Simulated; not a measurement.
# CsK2Pt: one candidate structure, part 2 of 3

Aim: relax CsK2Pt from this start, CaFeO2 type (P4/mmm, No. 123), and see where it ends.

DFT PBE, scalar-relativistic, plane waves, PAW.

## 3. Relaxing cell and atoms

input.yaml reads:

```yaml
crystal:
  lattice:
    - [5.7691239322, 0.0, 0.0]
    - [0.0, 5.7691239322, 0.0]
    - [0.0, 0.0, 4.9736802756]
  atoms:
    - { symbol: K, position: [0.5, 0.0, 0.0] }
    - { symbol: K, position: [0.0, 0.5, 0.0] }
    - { symbol: Cs, position: [0.5, 0.5, 0.5] }
    - { symbol: Pt, position: [0.0, 0.0, 0.0] }
basis:
  ecutwfc: 420
kpoints:
  mp_grid: { grid: [8, 8, 10] }
hamiltonian:
  xc: pbe
scf:
  occupations: { method: gaussian, width: 0.1 }
output:
  forces: true
  stress: true
  eigenvalues: true
relax:
  adjacent_minimum: "off"
  f_tol: 0.01
  max_steps: 80
  cell: { stress_tol: 0.05 }
```

Launch:

```bash
> dft run input.yaml --threads 1 --pin off --max-ram 2560MiB --backend cpu --events-out ev --progress --plain --runs-dir out
```

Log:

```text
Warning: RAYON_NUM_THREADS=1 ignored (pool sized by the plan → 1); use --threads N
Engine: dft, aarch64-unknown-linux-gnu
Pseudopotentials: kind: paw
Pseudopotential: K, paw, valence charge 9, recommended cutoff 420 eV (normal), K.paw
Pseudopotential: Cs, paw, valence charge 9, recommended cutoff 420 eV (normal), Cs.paw
Pseudopotential: Pt, paw, valence charge 18, recommended cutoff 420 eV (normal), Pt.paw
Functional definition: PBE
  parameter kappa = 0.804
  parameter beta = 0.06672455060314922
  exchange = pbe_x(kappa = kappa, mu = beta*pi^2/3)
  correlation = pbe_c(beta = beta)
Crystal: 4 atoms, lattice volume = 165.538 Å³
Basis set: ecut = 420 eV, 3237 PW (Γ), exchange–correlation on 80×80×72 points (8 copies of the dense FFT grid, shifted against one another)
Bands: 27, of which v1, the nominal top of the filled ones, is band 23 counted from 1 (22 counted from 0)
Symmetry: 16 space group operations
Space group: P4/mmm (ITA 123), of the structure as read, at distance tolerance 5.5e-5 Å
k-points: 90 of 640
Non-local potential: K, projectors of the file, l = 0: 3, l = 1: 2, l = 2: 2
Non-local potential: Cs, projectors of the file, l = 0: 3, l = 1: 2, l = 2: 2, l = 3: 2
Non-local potential: Pt, projectors of the file, l = 0: 3, l = 1: 2, l = 2: 2, l = 3: 1
PAW form: soft (Blöchl's): semilocal exchange-correlation on the pseudo side does not see the compensation charge
PAW one-centre angular grid: K, 110 points (default); XC on 64 Gauss nodes
PAW one-centre angular grid: Cs, 194 points (default); XC on 64 Gauss nodes
PAW one-centre angular grid: Pt, 590 points (default); XC on 64 Gauss nodes
Initial density: superposition of atomic densities (neutral atoms: chi_scale 0, normalization atom), corrected by the library's trained network
Initial wavefunctions: pseudopotential atomic-orbital guess
Functional: x = pbe(κ = 0.804, μ = 0.2195149727645171), c = pbe(β = 0.06672455060314922)
SCF iter   1: F=—  HF=-21267.480707 eV  |F-HF|=—  |Δ(HF+E_count)|=         —  Δρ=4.96e-3  dr2=1.23e-1  ethr=1.77e-3  ⟨swp⟩=6.4  Hψ=10828  notcnv=0
preconditioner: auto → LDOS  [metal: Δε(μ)=0.021 eV  Ē_g=9.898 eV  σ=0.100 eV  W_gap=0.12  n_scr=30 (ndim 8)  ℏωp=16.1 eV  f_vac=0.043  D(μ)=2.08/eV (n_scr^D=6)  β→1.0]
SCF iter   2: F=—  HF=-21267.474819 eV  |F-HF|=—  |Δ(HF+E_count)|=   5.89e-3  Δρ=6.01e-3  dr2=9.20e-2  ethr=2.73e-4  ⟨swp⟩=2.0  Hψ=4072  notcnv=0  defer=3
SCF iter   3: F=—  HF=-21267.461989 eV  |F-HF|=—  |Δ(HF+E_count)|=   1.28e-2  Δρ=2.51e-3  dr2=2.41e-2  ethr=2.04e-4  ⟨swp⟩=2.0  Hψ=3110  notcnv=0  defer=3
SCF iter   4: F=—  HF=-21267.458968 eV  |F-HF|=—  |Δ(HF+E_count)|=   3.02e-3  Δρ=8.04e-4  dr2=2.81e-3  ethr=5.35e-5  ⟨swp⟩=1.4  Hψ=3007  notcnv=0  defer=3
SCF iter   5: F=—  HF=-21267.458699 eV  |F-HF|=—  |Δ(HF+E_count)|=   2.69e-4  Δρ=1.46e-4  dr2=1.10e-4  ethr=6.24e-6  ⟨swp⟩=2.0  Hψ=2925  notcnv=0  defer=3
SCF iter   6: F=—  HF=-21267.458715 eV  |F-HF|=—  |Δ(HF+E_count)|=   1.63e-5  Δρ=4.87e-5  dr2=6.61e-6  ethr=2.45e-7  ⟨swp⟩=2.3  Hψ=3578  notcnv=0  defer=3
SCF iter   7: F=—  HF=-21267.458678 eV  |F-HF|=—  |Δ(HF+E_count)|=   3.73e-5  Δρ=1.83e-5  dr2=7.91e-7  ethr=1.47e-8  ⟨swp⟩=2.0  Hψ=3790  notcnv=0
SCF iter   8: F=-21267.458678 eV  HF=-21267.458678 eV  |F-HF|=3.01e-9  |Δ(HF+E_count)|=   1.86e-7  Δρ=2.94e-6  dr2=1.94e-8  ethr=2.22e-10  ⟨swp⟩=4.3  Hψ=11504  notcnv=0
SCF 1 converged in 8 iterations: F = -21267.458678 eV  dr2 = 1.94e-8
relax step   1: F+E_penalty+E_count = -21267.45867829 eV  Δ(F+E_penalty+E_count) = +0.000e0 eV  max|allowed force component| = 1.440e-29 eV/Å  Δτ_max = 0.0000 Å  P = +3.492 GPa  Ω = 165.538 Å³  (8 SCF iters, dr2 threshold 1.00e-7 eV, accepted)
Crystal: 4 atoms, lattice volume = 183.331 Å³
Basis set: ecut = 420 eV, 3585 PW (Γ), exchange–correlation on 80×80×72 points (8 copies of the dense FFT grid, shifted against one another)
Initial density: handed on by an earlier stage of this run
Initial wavefunctions: those handed on with the density
iter 1 solved again at ethr=6.22e-4 eV; its pass at ethr=3.10e-3 eV (dr2=2.80e-1 eV) is discarded
SCF iter   1: F=—  HF=-21267.805785 eV  |F-HF|=—  |Δ(HF+E_count)|=         —  Δρ=8.17e-3  dr2=2.99e-1  ethr=6.22e-4  ⟨swp⟩=1.0  Hψ=12460  notcnv=0
preconditioner: auto → LDOS  [metal: Δε(μ)=0.026 eV  Ē_g=9.910 eV  σ=0.100 eV  W_gap=0.14  n_scr=30 (ndim 8)  ℏωp=15.3 eV  f_vac=0.087  D(μ)=1.98/eV (n_scr^D=6)  β→1.0]
SCF iter   2: F=—  HF=-21267.955820 eV  |F-HF|=—  |Δ(HF+E_count)|=   1.50e-1  Δρ=2.10e-2  dr2=1.55e0  ethr=6.22e-4  ⟨swp⟩=3.0  Hψ=5090  notcnv=0  recentre
SCF iter   3: F=—  HF=-21267.757195 eV  |F-HF|=—  |Δ(HF+E_count)|=   1.99e-1  Δρ=2.44e-3  dr2=2.98e-2  ethr=6.22e-4  ⟨swp⟩=2.0  Hψ=5479  notcnv=0  defer=2
SCF iter   4: F=—  HF=-21267.752023 eV  |F-HF|=—  |Δ(HF+E_count)|=   5.17e-3  Δρ=2.57e-4  dr2=2.69e-4  ethr=6.61e-5  ⟨swp⟩=2.0  Hψ=2997  notcnv=0  defer=2
SCF iter   5: F=—  HF=-21267.751908 eV  |F-HF|=—  |Δ(HF+E_count)|=   1.15e-4  Δρ=9.96e-5  dr2=2.86e-5  ethr=5.97e-7  ⟨swp⟩=3.0  Hψ=4464  notcnv=0  defer=2
SCF iter   6: F=—  HF=-21267.751906 eV  |F-HF|=—  |Δ(HF+E_count)|=   2.46e-6  Δρ=3.59e-5  dr2=5.13e-6  ethr=6.35e-8  ⟨swp⟩=2.1  Hψ=3747  notcnv=0  defer=2
SCF iter   7: F=-21267.751906 eV  HF=-21267.751905 eV  |F-HF|=2.77e-8  |Δ(HF+E_count)|=   1.82e-8  Δρ=7.36e-6  dr2=1.18e-7  ethr=8.89e-10  ⟨swp⟩=4.6  Hψ=11744  notcnv=0
SCF 2 converged in 7 iterations: F = -21267.751906 eV  dr2 = 1.18e-7
relax step   2: F+E_penalty+E_count = -21267.75190552 eV  Δ(F+E_penalty+E_count) = -2.932e-1 eV  max|allowed force component| = 7.810e-29 eV/Å  Δτ_max = 0.0000 Å  P = +1.951 GPa  Ω = 183.331 Å³  energy of the carried Pulay correction = -6.944e-4 eV  (7 SCF iters, dr2 threshold 4.00e-7 eV, accepted)
Crystal: 4 atoms, lattice volume = 201.021 Å³
Basis set: ecut = 420 eV, 3927 PW (Γ), exchange–correlation on 80×80×72 points (8 copies of the dense FFT grid, shifted against one another)
iter 1 solved again at ethr=5.67e-4 eV; its pass at ethr=3.10e-3 eV (dr2=2.55e-1 eV) is discarded
SCF iter   1: F=—  HF=-21267.964540 eV  |F-HF|=—  |Δ(HF+E_count)|=         —  Δρ=7.32e-3  dr2=2.71e-1  ethr=5.67e-4  ⟨swp⟩=1.0  Hψ=12544  notcnv=0
preconditioner: auto → LDOS  [metal: Δε(μ)=0.033 eV  Ē_g=9.817 eV  σ=0.100 eV  W_gap=0.18  n_scr=30 (ndim 8)  ℏωp=14.6 eV  f_vac=0.131  D(μ)=2.14/eV (n_scr^D=6)  β→1.0]
SCF iter   2: F=—  HF=-21268.087966 eV  |F-HF|=—  |Δ(HF+E_count)|=   1.23e-1  Δρ=1.86e-2  dr2=1.33e0  ethr=5.67e-4  ⟨swp⟩=2.8  Hψ=4927  notcnv=0  recentre
SCF iter   3: F=—  HF=-21267.921588 eV  |F-HF|=—  |Δ(HF+E_count)|=   1.66e-1  Δρ=2.23e-3  dr2=2.84e-2  ethr=5.67e-4  ⟨swp⟩=2.0  Hψ=5481  notcnv=0  defer=2
SCF iter   4: F=—  HF=-21267.916773 eV  |F-HF|=—  |Δ(HF+E_count)|=   4.81e-3  Δρ=2.60e-4  dr2=3.67e-4  ethr=6.31e-5  ⟨swp⟩=2.0  Hψ=2999  notcnv=0  defer=2
SCF iter   5: F=—  HF=-21267.916594 eV  |F-HF|=—  |Δ(HF+E_count)|=   1.80e-4  Δρ=1.09e-4  dr2=4.79e-5  ethr=8.16e-7  ⟨swp⟩=2.5  Hψ=3840  notcnv=0  defer=2
SCF iter   6: F=—  HF=-21267.916591 eV  |F-HF|=—  |Δ(HF+E_count)|=   2.95e-6  Δρ=3.07e-5  dr2=3.37e-6  ethr=1.06e-7  ⟨swp⟩=2.1  Hψ=3756  notcnv=0  defer=2
SCF iter   7: F=-21267.916591 eV  HF=-21267.916591 eV  |F-HF|=4.58e-9  |Δ(HF+E_count)|=   6.33e-7  Δρ=8.68e-6  dr2=1.67e-7  ethr=8.89e-10  ⟨swp⟩=6.9  Hψ=11331  notcnv=0
SCF 3 converged in 7 iterations: F = -21267.916591 eV  dr2 = 1.67e-7
relax step   3: F+E_penalty+E_count = -21267.91659144 eV  Δ(F+E_penalty+E_count) = -1.647e-1 eV  max|allowed force component| = 1.124e-28 eV/Å  Δτ_max = 0.0000 Å  P = +0.951 GPa  Ω = 201.021 Å³  energy of the carried Pulay correction = -1.315e-3 eV  (7 SCF iters, dr2 threshold 4.00e-7 eV, accepted)
[... from here on, the SCF cycles and remarks between the steps are left out ...]
relax step   4: F+E_penalty+E_count = -21267.99558472 eV  Δ(F+E_penalty+E_count) = -7.899e-2 eV  max|allowed force component| = 9.713e-30 eV/Å  Δτ_max = 0.0000 Å  P = +0.349 GPa  Ω = 215.943 Å³  energy of the carried Pulay correction = -1.788e-3 eV  (7 SCF iters, dr2 threshold 4.00e-7 eV, accepted)
relax step   5: F+E_penalty+E_count = -21268.02594046 eV  Δ(F+E_penalty+E_count) = -3.036e-2 eV  max|allowed force component| = 6.784e-29 eV/Å  Δτ_max = 0.0000 Å  P = -0.087 GPa  Ω = 227.854 Å³  energy of the carried Pulay correction = -2.135e-3 eV  (7 SCF iters, dr2 threshold 4.00e-7 eV, accepted)
relax step   6: F+E_penalty+E_count = -21268.02921256 eV  Δ(F+E_penalty+E_count) = -3.272e-3 eV  max|allowed force component| = 2.098e-29 eV/Å  Δτ_max = 0.0000 Å  P = -0.122 GPa  Ω = 229.024 Å³  energy of the carried Pulay correction = -2.164e-3 eV  (6 SCF iters, dr2 threshold 1.31e-7 eV, accepted)
relax step   7: F+E_penalty+E_count = -21268.03103379 eV  Δ(F+E_penalty+E_count) = -1.821e-3 eV  max|allowed force component| = 6.656e-30 eV/Å  Δτ_max = 0.0000 Å  P = +0.010 GPa  Ω = 226.443 Å³  energy of the carried Pulay correction = -2.085e-3 eV  (6 SCF iters, dr2 threshold 8.65e-8 eV, accepted)
relax step   8: F+E_penalty+E_count = -21268.07423182 eV  Δ(F+E_penalty+E_count) = -4.320e-2 eV  max|allowed force component| = 1.228e-29 eV/Å  Δτ_max = 0.0000 Å  P = +0.354 GPa  Ω = 226.443 Å³  stress off target by 7.95e-1 GPa  SCF on the basis re-selected at this cell (its energy is not comparable with the rows above)  (9 SCF iters)
relax step   9: F+E_penalty+E_count = -21268.11498038 eV  Δ(F+E_penalty+E_count) = -4.075e-2 eV  max|allowed force component| = 7.642e-30 eV/Å  Δτ_max = 0.0000 Å  P = +0.233 GPa  Ω = 236.036 Å³  energy of the carried Pulay correction = -3.013e-4 eV  (7 SCF iters, dr2 threshold 4.00e-7 eV, accepted)
relax step  10: F+E_penalty+E_count = -21268.14454662 eV  Δ(F+E_penalty+E_count) = -2.957e-2 eV  max|allowed force component| = 8.973e-30 eV/Å  Δτ_max = 0.0000 Å  P = +0.146 GPa  Ω = 244.914 Å³  energy of the carried Pulay correction = -7.020e-4 eV  (7 SCF iters, dr2 threshold 4.00e-7 eV, accepted)
relax step  11: F+E_penalty+E_count = -21268.16471324 eV  Δ(F+E_penalty+E_count) = -2.017e-2 eV  max|allowed force component| = 2.662e-30 eV/Å  Δτ_max = 0.0000 Å  P = +0.081 GPa  Ω = 253.032 Å³  energy of the carried Pulay correction = -1.175e-3 eV  (7 SCF iters, dr2 threshold 4.00e-7 eV, accepted)
relax step  12: F+E_penalty+E_count = -21268.17334483 eV  Δ(F+E_penalty+E_count) = -8.632e-3 eV  max|allowed force component| = 1.795e-29 eV/Å  Δτ_max = 0.0000 Å  P = +0.006 GPa  Ω = 260.702 Å³  energy of the carried Pulay correction = -1.612e-3 eV  (8 SCF iters, dr2 threshold 1.82e-7 eV, accepted)
relax step  13: F+E_penalty+E_count = -21268.17338758 eV  Δ(F+E_penalty+E_count) = -4.275e-5 eV  max|allowed force component| = 6.853e-30 eV/Å  Δτ_max = 0.0000 Å  P = -0.003 GPa  Ω = 261.572 Å³  energy of the carried Pulay correction = -1.660e-3 eV  (9 SCF iters, accepted)
relax step  14: F+E_penalty+E_count = -21268.18384615 eV  Δ(F+E_penalty+E_count) = -1.046e-2 eV  max|allowed force component| = 5.769e-30 eV/Å  Δτ_max = 0.0000 Å  P = +0.073 GPa  Ω = 261.572 Å³  stress off target by 1.99e-1 GPa  SCF on the basis re-selected at this cell (its energy is not comparable with the rows above)  (9 SCF iters)
relax step  15: F+E_penalty+E_count = -21268.19022975 eV  Δ(F+E_penalty+E_count) = -6.384e-3 eV  max|allowed force component| = 9.023e-30 eV/Å  Δτ_max = 0.0000 Å  P = +0.046 GPa  Ω = 267.527 Å³  energy of the carried Pulay correction = -1.447e-4 eV  (8 SCF iters, dr2 threshold 9.90e-8 eV, accepted)
relax step  16: F+E_penalty+E_count = -21268.19430937 eV  Δ(F+E_penalty+E_count) = -4.080e-3 eV  max|allowed force component| = 8.973e-30 eV/Å  Δτ_max = 0.0000 Å  P = +0.014 GPa  Ω = 275.811 Å³  energy of the carried Pulay correction = -4.045e-4 eV  (9 SCF iters, dr2 threshold 3.95e-8 eV, accepted)
relax step  17: F+E_penalty+E_count = -21268.19447198 eV  Δ(F+E_penalty+E_count) = -1.626e-4 eV  max|allowed force component| = 9.301e-29 eV/Å  Δτ_max = 0.0000 Å  P = +0.002 GPa  Ω = 278.461 Å³  energy of the carried Pulay correction = -5.045e-4 eV  (10 SCF iters, accepted)
Basis set: ecut = 420 eV, 5429 PW (Γ), exchange–correlation on 90×90×108 points (8 copies of the dense FFT grid, shifted against one another)
iter 1 solved again at ethr=7.48e-7 eV; its pass at ethr=3.10e-3 eV (dr2=3.36e-4 eV) is discarded
SCF iter   1: F=—  HF=-21268.193057 eV  |F-HF|=—  |Δ(HF+E_count)|=         —  Δρ=7.24e-5  dr2=6.90e-6  ethr=7.48e-7  ⟨swp⟩=3.3  Hψ=18159  notcnv=0
preconditioner: auto → LDOS  [metal: Δε(μ)=0.006 eV  Ē_g=5.467 eV  σ=0.100 eV  W_gap=0.04  n_scr=36 (ndim 8)  ℏωp=9.7 eV  f_vac=0.222  D(μ)=3.90/eV (n_scr^D=18)  β→1.0]
SCF iter   2: F=—  HF=-21268.194823 eV  |F-HF|=—  |Δ(HF+E_count)|=   1.77e-3  Δρ=2.01e-5  dr2=3.18e-6  ethr=1.53e-8  ⟨swp⟩=2.9  Hψ=3760  notcnv=0
SCF iter   3: F=—  HF=-21268.194818 eV  |F-HF|=—  |Δ(HF+E_count)|=   4.55e-6  Δρ=9.39e-6  dr2=6.22e-7  ethr=7.06e-9  ⟨swp⟩=2.0  Hψ=2995  notcnv=0
SCF iter   4: F=—  HF=-21268.194815 eV  |F-HF|=—  |Δ(HF+E_count)|=   3.56e-6  Δρ=7.48e-6  dr2=4.75e-7  ethr=1.38e-9  ⟨swp⟩=2.0  Hψ=2928  notcnv=0
SCF iter   5: F=—  HF=-21268.194823 eV  |F-HF|=—  |Δ(HF+E_count)|=   8.46e-6  Δρ=2.19e-6  dr2=3.16e-8  ethr=1.06e-9  ⟨swp⟩=2.2  Hψ=3051  notcnv=0
SCF iter   6: F=—  HF=-21268.194824 eV  |F-HF|=—  |Δ(HF+E_count)|=   7.13e-7  Δρ=5.50e-7  dr2=5.18e-9  ethr=7.01e-11  ⟨swp⟩=2.0  Hψ=3098  notcnv=0
SCF iter   7: F=—  HF=-21268.194824 eV  |F-HF|=—  |Δ(HF+E_count)|=   2.00e-8  Δρ=4.33e-7  dr2=3.08e-9  ethr=1.15e-11  ⟨swp⟩=2.0  Hψ=3026  notcnv=0
SCF iter   8: F=—  HF=-21268.194824 eV  |F-HF|=—  |Δ(HF+E_count)|=  9.39e-10  Δρ=1.50e-7  dr2=3.82e-10  ethr=6.85e-12  ⟨swp⟩=2.0  Hψ=3009  notcnv=0
SCF iter   9: F=-21268.194824 eV  HF=-21268.194824 eV  |F-HF|=7.28e-12  |Δ(HF+E_count)|=  1.82e-10  Δρ=5.06e-8  dr2=3.24e-11  ethr=1.00e-12  ⟨swp⟩=3.5  Hψ=9987  notcnv=0
SCF 18 converged in 9 iterations: F = -21268.194824 eV  dr2 = 3.24e-11
relax step  18: F+E_penalty+E_count = -21268.19482411 eV  Δ(F+E_penalty+E_count) = -3.521e-4 eV  max|allowed force component| = 9.523e-29 eV/Å  Δτ_max = 0.0000 Å  P = -0.000 GPa  Ω = 278.461 Å³  stress off target by 1.42e-3 GPa  SCF on the basis re-selected at this cell (its energy is not comparable with the rows above)  (9 SCF iters)
basis re-selected at this cell: Δ(F+E_penalty+E_count) = -3.521e-4 eV, ΔP = -0.002 GPa vs the last step (what re-selecting the basis moved, of the pressure what is left beyond the Pulay correction that the steps carried, after the strain that the cell walked since its last selection, with what the two solves' SCF thresholds leave and, on support functions, any second-order correction that the steps lacked; it is no measure of the basis error at this ecutwfc). The dense FFT grid was sized anew with the basis: this SCF ran on 45×45×54 points, the steps before it on 45×45×48, so part of this shift can come from that change (see relax.cell in the input reference). This SCF's stress stands 1.42e-3 GPa from its target on what of the cell is left free (relax.cell.stress_tol is 5.00e-2 GPa) and its largest allowed force component is 9.52e-29 eV/Å (relax.f_tol is 1.00e-2 eV/Å): within both
SCF converged after 9 iterations
Free energy (F): -21268.194824 eV
Harris-Foulkes:  -21268.194824 eV  (|F-HF|=7.28e-12)
Internal energy: -21268.175379 eV  (E = F + TS)
E sigma→0 (E₀):  -21268.185102 eV
Entropy (-TS):   -0.019445 eV (-4.861 meV/atom)
Fermi energy:    2.683021 eV
--- Per-component energies (eV) ---
  E_band       = -799.752179
  E_kinetic    = 1290.997926
  E_local      = -6317.804243  (includes V_loc(G=0)·N_el)
  E_nonlocal   = 258.675914
  E_hartree    = 2547.121137
  E_xc         = -703.555462
  E_vxc        = -754.868358  (∫ρ·V_xc dr)
  E_paw        = -16086.434141  (= ΣΔE_a)
  E_vpaw       = -370.995646  (= ΣTr[D̂ρ^β])
  E_aug_tail   = 0.000190  (compensation charges beyond the density's cutoff)
  E_ewald      = -2257.176701
  E_smearing   = -0.019445  (= −TS)
  E_closure    = 0.000000  (closes the sum)
  Σ components = -21268.194824   (vs F -21268.194824, Δ=0.00e0)
--- Forces (eV/Å), atoms counted from 1 ---
  atom   1  K     -0.00000000    -0.00000000     0.00000000
  atom   2  K     -0.00000000     0.00000000     0.00000000
  atom   3  Cs     0.00000000     0.00000000     0.00000000
  atom   4  Pt    -0.00000000     0.00000000    -0.00000000
  max |Σ_I F_I| component: 8.92e-29 eV/Å
--- Stress (GPa, compression-positive) ---
       -0.001057      -0.000000      -0.000000
       -0.000000      -0.001057      -0.000000
       -0.000000      -0.000000       0.001425
  P = ⅓ Tr σ = -0.0002 GPa (-0.002 kbar)
--- Band table (eV; the first three rows and the last of 90) ---
  k-point 0: bands = ["-93.2848", "-47.5968", "-47.5968", "-47.5196", "-28.4065", "-28.3976", "-21.4903", "-12.0014", "-12.0014", "-11.9949", "-11.9748", "-11.7952", "-11.7952", "-8.2896", "-8.2685", "-8.2685", "0.1579", "1.4892", "1.5009", "1.7564", "1.7564", "1.7852", "2.8563", "3.6168", "4.0894", "4.1256", "5.1563"]
  k-point 1: bands = ["-93.2848", "-47.5968", "-47.5968", "-47.5196", "-28.4065", "-28.3976", "-21.4903", "-12.0014", "-12.0014", "-11.9949", "-11.9748", "-11.7952", "-11.7952", "-8.2900", "-8.2685", "-8.2685", "0.1730", "1.4895", "1.5010", "1.7564", "1.7564", "1.7906", "2.8176", "3.5061", "4.1422", "4.2742", "5.0511"]
  k-point 2: bands = ["-93.2848", "-47.5968", "-47.5968", "-47.5196", "-28.4065", "-28.3976", "-21.4903", "-12.0014", "-12.0014", "-11.9948", "-11.9749", "-11.7952", "-11.7952", "-8.2911", "-8.2686", "-8.2686", "0.2142", "1.4901", "1.5015", "1.7563", "1.7563", "1.8080", "2.6782", "3.4258", "4.1880", "4.5851", "4.9270"]
  k-point 89: bands = ["-93.2848", "-47.5968", "-47.5968", "-47.5196", "-28.4009", "-28.4009", "-21.4896", "-12.0469", "-11.9856", "-11.9856", "-11.9454", "-11.8929", "-11.7797", "-8.2879", "-8.2861", "-8.2861", "1.5514", "1.6256", "1.8294", "1.8294", "1.9454", "2.0196", "3.2725", "3.2725", "3.5544", "3.8787", "4.1387"]
--- Relaxed structure (15 steps of the walk, 15 accepted, 3 SCFs on fresh bases) ---
  F+E_penalty+E_count = -21268.19482411 eV   max|allowed force component| = 9.523e-29 eV/Å   (the final SCF, on the basis selected at the relaxed cell)
  cell:  # Å, volume = 278.4607 Å³
    - [6.097838938522227, -1.6441490662184748e-33, 0.0]
    - [-1.631501765709102e-33, 6.097838938522227, 0.0]
    - [0.0, 0.0, 7.4887959807197495]
  atoms:
    - { symbol: K, position: [0.5, 6.68657568904853e-36, 0.0] }
    - { symbol: K, position: [-6.830160085064291e-35, 0.5, 0.0] }
    - { symbol: Cs, position: [0.5, 0.5, 0.5000000000000001] }
    - { symbol: Pt, position: [1.6313224948665696e-34, -9.391883996597152e-38, 0.0] }
```

It took 11 min on 1 thread of Arm Neoverse V1, shared host; peak memory 0.83 GiB.

Step by step:

| step | E - E(step 1) (eV/cell) | largest force component (eV/Å) | pressure (GPa) | volume (Å³) |
| --- | --- | --- | --- | --- |
| 1 | 0.0000 | 0.0000 | 3.49 | 165.54 |
| 2 | -0.2932 | 0.0000 | 1.95 | 183.33 |
| 3 | -0.4579 | 0.0000 | 0.95 | 201.02 |
| 4 | -0.5369 | 0.0000 | 0.35 | 215.94 |
| 5 | -0.5673 | 0.0000 | -0.09 | 227.85 |
| 6 | -0.5705 | 0.0000 | -0.12 | 229.02 |
| 7 | -0.5724 | 0.0000 | 0.01 | 226.44 |
| 8 | -0.6156 | 0.0000 | 0.35 | 226.44 |
| 9 | -0.6563 | 0.0000 | 0.23 | 236.04 |
| 10 | -0.6859 | 0.0000 | 0.15 | 244.91 |
| 11 | -0.7060 | 0.0000 | 0.08 | 253.03 |
| 12 | -0.7147 | 0.0000 | 0.01 | 260.70 |
| 13 | -0.7147 | 0.0000 | 0.00 | 261.57 |
| 14 | -0.7252 | 0.0000 | 0.07 | 261.57 |
| 15 | -0.7316 | 0.0000 | 0.05 | 267.53 |
| 16 | -0.7356 | 0.0000 | 0.01 | 275.81 |
| 17 | -0.7358 | 0.0000 | 0.00 | 278.46 |
| 18 | -0.7361 | 0.0000 | 0.00 | 278.46 |

Step 1 is the start. Steps 8, 14, 18 each repeat the geometry before them on a plane-wave basis chosen anew, so the energy can jump there without any move.

|  | before | after | change |
| --- | --- | --- | --- |
| a (Å) | 5.769 | 6.098 | +5.7 % |
| b (Å) | 5.769 | 6.098 | +5.7 % |
| c (Å) | 4.974 | 7.489 | +50.6 % |
| volume (Å³/atom) | 41.38 | 69.62 | +68.2 % |
| shortest distance (Å) | 2.885 | 3.049 | +5.7 % |
| space group (0.01 Å) | P4/mmm | P4/mmm | same |

The run keeps the 16 symmetry operations of the start, so it could not have lowered the symmetry.

[end of part 2 of 3]
